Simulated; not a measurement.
# In2F5: a short molecular-dynamics run

What does In2F5 do over 20 steps of 1 fs at constant energy, with velocities drawn for 300 K? The cell is a defect cell of 7 atoms, taken as it stands, without a relaxation.

Method: DFT PBEsol, plane waves, PAW, scalar-relativistic, no spin polarisation.

## (1) The starting structure

The cell holds 7 atoms (F5In2): a = 4.839 Å, b = 4.852 Å, c = 4.797 Å, α = 89.80°, β = 89.96°, γ = 90.08°.

Coordinates:

```cif
data_structure
_symmetry_space_group_name_H-M 'P 1'
_symmetry_Int_Tables_number 1
_cell_length_a 4.8391
_cell_length_b 4.8523
_cell_length_c 4.7970
_cell_angle_alpha 89.803
_cell_angle_beta 89.964
_cell_angle_gamma 90.083
_cell_volume 112.64
loop_
_atom_site_label
_atom_site_type_symbol
_atom_site_fract_x
_atom_site_fract_y
_atom_site_fract_z
_atom_site_occupancy
In1 In 0.96511 0.94197 0.98216 1
In2 In 0.48549 0.47196 0.49335 1
F1 F 0.27703 0.97445 0.52319 1
F2 F 0.48940 0.72367 0.01391 1
F3 F 0.74143 0.01287 0.53907 1
F4 F 0.00142 0.50142 0.76650 1
F5 F 0.98764 0.55011 0.20571 1
```

## (2) Molecular dynamics

File input.yaml:

```yaml
crystal:
  lattice:
    - [4.839121, -0.003495, 0.001515]
    - [-0.003495, 4.852248, 0.008299]
    - [0.001515, 0.008299, 4.796959]
  atoms:
    - { symbol: In, position: [0.965114, 0.941966, 0.982159] }
    - { symbol: In, position: [0.485492, 0.471964, 0.493351] }
    - { symbol: F, position: [0.277031, 0.974449, 0.523192] }
    - { symbol: F, position: [0.489399, 0.723669, 0.01391] }
    - { symbol: F, position: [0.741432, 0.01287, 0.539066] }
    - { symbol: F, position: [0.001424, 0.501415, 0.766502] }
    - { symbol: F, position: [0.987637, 0.550111, 0.205709] }
kpoints:
  mp_grid: { grid: [3, 3, 3] }
magnetization:
  spin_polarized: false
scf:
  occupations: { method: cold, width: 0.15 }
hamiltonian:
  pseudopotentials: { kind: paw }
  xc: pbesol
basis:
  ecutwfc: 420
md:
  timestep: 1.0
  n_steps: 20
  ensemble: nve
  temperature: 300.0
  initial_velocities: maxwell_boltzmann
  seed: 87250
```

Launch:

```console
dft run input.yaml --threads 2 --pin off --max-ram 2560MiB --backend cpu --events-out ev --progress --plain --runs-dir out
```

Log, shortened:

```text
Warning: md: disabling space-group detection — thermal motion breaks the input geometry's symmetry, so no spatial operation reduces the k-mesh or symmetrises the density; time reversal is kept, so that k and −k are solved as one point where they differ and the mesh holds both, and exact [...]
Warning: RAYON_NUM_THREADS=2 ignored (pool sized by the plan → 2); use --threads N
[...]
Pseudopotentials: kind: paw
Pseudopotential: In, paw, valence charge 13, recommended cutoff 420 eV (normal), In.paw
Pseudopotential: F, paw, valence charge 7, recommended cutoff 420 eV (normal), F.paw
Functional definition: PBEsol
[...]
Crystal: 7 atoms, lattice volume = 112.635 Å³
Basis set: ecut = 420 eV, 2169 PW (Γ), exchange–correlation on 72×72×72 points (8 copies of the dense FFT grid, shifted against one another)
Bands: 38, of which v1, the nominal top of the filled ones, is band 31 counted from 1 (30 counted from 0)
Symmetry: 1 space group operations
k-points: 14 of 27 (time reversal used)
[...]
SCF iter   1: F=—  HF=-15050.097531 eV  |F-HF|=—  |Δ(HF+E_count)|=         —  Δρ=1.47e-2  dr2=1.79e-1  ethr=1.77e-3  ⟨swp⟩=6.6  Hψ=2016  notcnv=0  defer=1
[...]
md step     0: t =     0.00 fs  T =   300.0 K  F+E_penalty+E_count = -15050.04958114 eV  E_kin = 0.232668 eV  conserved = -15049.81691314 eV  (10 SCF iters)
[...]
md step     4: t =     4.00 fs  T =   359.4 K  F+E_penalty+E_count = -15050.09563360 eV  E_kin = 0.278727 eV  conserved = -15049.81690700 eV  (8 SCF iters)
[...]
md step     5: t =     5.00 fs  T =   393.1 K  F+E_penalty+E_count = -15050.12176873 eV  E_kin = 0.304839 eV  conserved = -15049.81692955 eV  (2 SCF iters)
[...]
SCF iter   3: F=-15050.153262 eV  HF=-15050.153262 eV  |F-HF|=2.31e-9  |Δ(HF+E_count)|=   3.85e-9  S|Δr|=    0.00e0  Δρ=1.55e-6  dr2=2.79e-9  ethr=1.15e-11  ⟨swp⟩=4.0  Hψ=1761  notcnv=0
[...]
```

## (3) The log goes on

The log, continued, shortened:

```text
md step     6: t =     6.00 fs  T =   433.6 K  F+E_penalty+E_count = -15050.15326204 eV  E_kin = 0.336302 eV  conserved = -15049.81696026 eV  (3 SCF iters)
[...]
md step     9: t =     9.00 fs  T =   589.8 K  F+E_penalty+E_count = -15050.27447362 eV  E_kin = 0.457388 eV  conserved = -15049.81708592 eV  (2 SCF iters)
[...]
md step    12: t =    12.00 fs  T =   778.8 K  F+E_penalty+E_count = -15050.42122838 eV  E_kin = 0.604005 eV  conserved = -15049.81722367 eV  (3 SCF iters)
[...]
md step    15: t =    15.00 fs  T =   975.5 K  F+E_penalty+E_count = -15050.57388754 eV  E_kin = 0.756556 eV  conserved = -15049.81733160 eV  (2 SCF iters)
[...]
md step    18: t =    18.00 fs  T =  1159.3 K  F+E_penalty+E_count = -15050.71652487 eV  E_kin = 0.899133 eV  conserved = -15049.81739175 eV  (3 SCF iters)
[...]
Stability not checked: this state was not tested for a lower state beside it, because cold or Methfessel-Paxton smearing, or corrected tetrahedra, fill the levels in a way that the test cannot read (fill_not_monotonic; see scf.lower_state_search)
Free energy (F): -15050.801155 eV
[...]
E sigma→0 (E₀):  -15050.796259 eV
Entropy (-TS):   -0.014688 eV (-2.098 meV/atom)
Fermi energy:    4.419947 eV
[...]
--- Forces (eV/Å), atoms counted from 1 ---
  atom   1  In     0.04741288    -1.91621355    -1.10901100
  atom   2  In    -0.90235580     0.17029105    -0.14728993
  atom   3  F     -0.04518691     0.43977661     0.40724597
  atom   4  F      0.64335108     0.07902908     0.05996200
  atom   5  F      0.02839200     0.44175398     0.71565860
  atom   6  F      0.28604597     0.28232869    -0.13528777
  atom   7  F     -0.05758893     0.50303980     0.20873480
[...]
--- MD trajectory: 20 steps, t = 0.0 → 20.0 fs ---
  final state: T = 1268.4 K   F+E_penalty+E_count = -15050.80115477 eV   E_kin = 0.983749 eV
  conserved energy: peak-to-peak 5.154e-4 eV (7.363e-5 eV/atom) over 20.0 fs
```

It took 52 s on 2 threads of Intel Xeon Platinum 8259CL at 2.50GHz (Skylake/Cascade Lake), shared host; peak memory 0.43 GiB.

## (4) What the atoms did

The trajectory, every 2 steps (energies from step 0); msd is the mean square displacement from the start, the centre of mass held:

| time (fs) | T (K) | potential energy change (meV/atom) | total energy change (meV/atom) | msd F (Å²) | msd In (Å²) |
| --- | --- | --- | --- | --- | --- |
| 0.0 | 300 | 0.0 | 0.00 | 0.000 | 0.000 |
| 2.0 | 314 | -1.6 | 0.00 | 0.000 | 0.000 |
| 4.0 | 359 | -6.6 | 0.00 | 0.000 | 0.000 |
| 6.0 | 434 | -14.8 | -0.01 | 0.001 | 0.000 |
| 8.0 | 533 | -25.8 | -0.02 | 0.002 | 0.001 |
| 10.0 | 650 | -38.9 | -0.03 | 0.004 | 0.001 |
| 12.0 | 779 | -53.1 | -0.04 | 0.006 | 0.002 |
| 14.0 | 911 | -67.7 | -0.06 | 0.009 | 0.002 |
| 16.0 | 1039 | -81.9 | -0.06 | 0.013 | 0.003 |
| 18.0 | 1159 | -95.3 | -0.07 | 0.018 | 0.004 |
| 20.0 | 1268 | -107.4 | -0.07 | 0.024 | 0.006 |

time (fs), T (K) and a bar:
```
      0.0        300 
      1.0        303 
      2.0        314 
      3.0        333 #
      4.0        359 ##
      5.0        393 ###
      6.0        434 ####
      7.0        480 ######
      8.0        533 #######
      9.0        590 #########
     10.0        650 ###########
     11.0        714 #############
     12.0        779 ###############
     13.0        845 #################
     14.0        911 ###################
     15.0        975 #####################
     16.0       1039 #######################
     17.0       1100 #########################
     18.0       1159 ###########################
     19.0       1215 ############################
     20.0       1268 ##############################
```

## (5) Frames from the trajectory

Positions (Å) and forces (eV/Å):

```xyz
7
Lattice="4.839 -0.003 0.002 -0.003 4.852 0.008 0.002 0.008 4.797" Properties=species:S:1:pos:R:3:forces:R:3 pbc="T T T" time_fs=2.0 T=314 dE=-0.0111
In    4.668    4.570    4.718   -0.029   -2.012   -1.135
In    2.344    2.294    2.372   -0.390    0.618    0.090
F     1.343    4.741    2.518   -0.863    0.315    0.174
F     2.363    3.511    0.084    0.423    0.109    0.180
F     3.595    0.070    2.579    0.889    0.638    0.598
F     0.014    2.443    3.686    0.163   -0.212   -1.931
F     4.790    2.670    0.993   -0.193    0.543    2.024
7
Lattice="4.839 -0.003 0.002 -0.003 4.852 0.008 0.002 0.008 4.797" Properties=species:S:1:pos:R:3:forces:R:3 pbc="T T T" time_fs=5.0 T=393 dE=-0.0722
In    4.667    4.561    4.714   -0.011   -1.996   -1.113
In    2.338    2.297    2.374   -0.474    0.562    0.044
F     1.348    4.757    2.518   -0.814    0.334    0.216
F     2.361    3.514    0.100    0.476    0.113    0.158
F     3.608    0.081    2.569    0.834    0.613    0.604
F     0.026    2.447    3.686    0.169   -0.164   -1.876
F     4.807    2.675    1.002   -0.181    0.537    1.968
7
Lattice="4.839 -0.003 0.002 -0.003 4.852 0.008 0.002 0.008 4.797" Properties=species:S:1:pos:R:3:forces:R:3 pbc="T T T" time_fs=8.0 T=533 dE=-0.1807
In    4.666    4.550    4.709    0.006   -1.988   -1.100
In    2.331    2.300    2.376   -0.560    0.498   -0.001
F     1.348    4.774    2.520   -0.717    0.355    0.258
F     2.361    3.516    0.118    0.524    0.115    0.137
F     3.624    0.094    2.562    0.730    0.584    0.616
F     0.039    2.451    3.677    0.179   -0.093   -1.675
F     4.824    2.683    1.019   -0.163    0.528    1.766
7
Lattice="4.839 -0.003 0.002 -0.003 4.852 0.008 0.002 0.008 4.797" Properties=species:S:1:pos:R:3:forces:R:3 pbc="T T T" time_fs=10.0 T=650 dE=-0.2720
In    4.666    4.542    4.705    0.016   -1.984   -1.095
In    2.326    2.303    2.377   -0.618    0.451   -0.030
F     1.347    4.786    2.521   -0.630    0.370    0.286
F     2.363    3.519    0.129    0.553    0.115    0.123
F     3.637    0.105    2.559    0.639    0.564    0.627
F     0.048    2.454    3.667    0.188   -0.037   -1.475
F     4.834    2.690    1.035   -0.148    0.521    1.564
7
Lattice="4.839 -0.003 0.002 -0.003 4.852 0.008 0.002 0.008 4.797" Properties=species:S:1:pos:R:3:forces:R:3 pbc="T T T" time_fs=12.0 T=779 dE=-0.3716
In    4.665    4.533    4.701    0.025   -1.979   -1.094
In    2.321    2.305    2.378   -0.676    0.401   -0.058
F     1.344    4.799    2.524   -0.529    0.384    0.313
F     2.365    3.521    0.141    0.578    0.112    0.110
F     3.651    0.116    2.557    0.533    0.542    0.641
F     0.057    2.456    3.654    0.201    0.026   -1.236
F     4.845    2.697    1.055   -0.132    0.514    1.323
7
Lattice="4.839 -0.003 0.002 -0.003 4.852 0.008 0.002 0.008 4.797" Properties=species:S:1:pos:R:3:forces:R:3 pbc="T T T" time_fs=15.0 T=975 dE=-0.5243
In    4.664    4.519    4.694    0.036   -1.966   -1.096
In    2.313    2.309    2.380   -0.764    0.319   -0.096
F     1.338    4.820    2.528   -0.358    0.406    0.352
F     2.371    3.525    0.160    0.610    0.104    0.091
F     3.675    0.136    2.556    0.354    0.507    0.665
F     0.072    2.459    3.630    0.227    0.124   -0.836
F     4.860    2.711    1.089   -0.106    0.505    0.919
7
Lattice="4.839 -0.003 0.002 -0.003 4.852 0.008 0.002 0.008 4.797" Properties=species:S:1:pos:R:3:forces:R:3 pbc="T T T" time_fs=18.0 T=1159 dE=-0.6669
In    4.663    4.503    4.686    0.044   -1.941   -1.102
In    2.305    2.314    2.381   -0.849    0.231   -0.129
F     1.331    4.843    2.534   -0.172    0.427    0.387
F     2.380    3.530    0.179    0.633    0.091    0.072
F     3.699    0.158    2.559    0.161    0.469    0.694
F     0.088    2.463    3.603    0.261    0.222   -0.415
F     4.874    2.727    1.127   -0.077    0.501    0.493
7
Lattice="4.839 -0.003 0.002 -0.003 4.852 0.008 0.002 0.008 4.797" Properties=species:S:1:pos:R:3:forces:R:3 pbc="T T T" time_fs=20.0 T=1268 dE=-0.7516
In    4.663    4.492    4.681    0.047   -1.916   -1.109
In    2.299    2.317    2.382   -0.902    0.170   -0.147
F     1.325    4.860    2.539   -0.045    0.440    0.407
F     2.387    3.533    0.192    0.643    0.079    0.060
F     3.717    0.174    2.562    0.028    0.442    0.716
F     0.099    2.467    3.583    0.286    0.282   -0.135
F     4.883    2.739    1.153   -0.058    0.503    0.209
```

## (6) Results

| quantity | value |
| --- | --- |
| length | 20 steps of 1 fs |
| temperature, first and last step | 300 and 1268 K |
| temperature, second half | mean 969 K, from 650 to 1268 K |
| potential energy, second half | -74 meV/atom from the start |
| largest change of the total energy | 0.07 meV/atom |
| mean square displacement, second half | F 0.012, In 0.003 Å² |

The temperature starts at 300 K and averages 969 K in the second half, where it still rises, from 650 to 1268 K; the start was no minimum (force components up to 2.0 eV/Å), and the potential energy that it sheds (74 meV/atom) turns into motion. The total energy strays from its start by at most 0.07 meV/atom, under 0.1 % of the mean kinetic energy, so a step of 1 fs is short enough over this time. The farthest move is 0.20 Å, against a mean nearest distance of 2.3 Å at the start: no atom has changed site so far. Averages from a run of 20 fs with 7 atoms are rough.
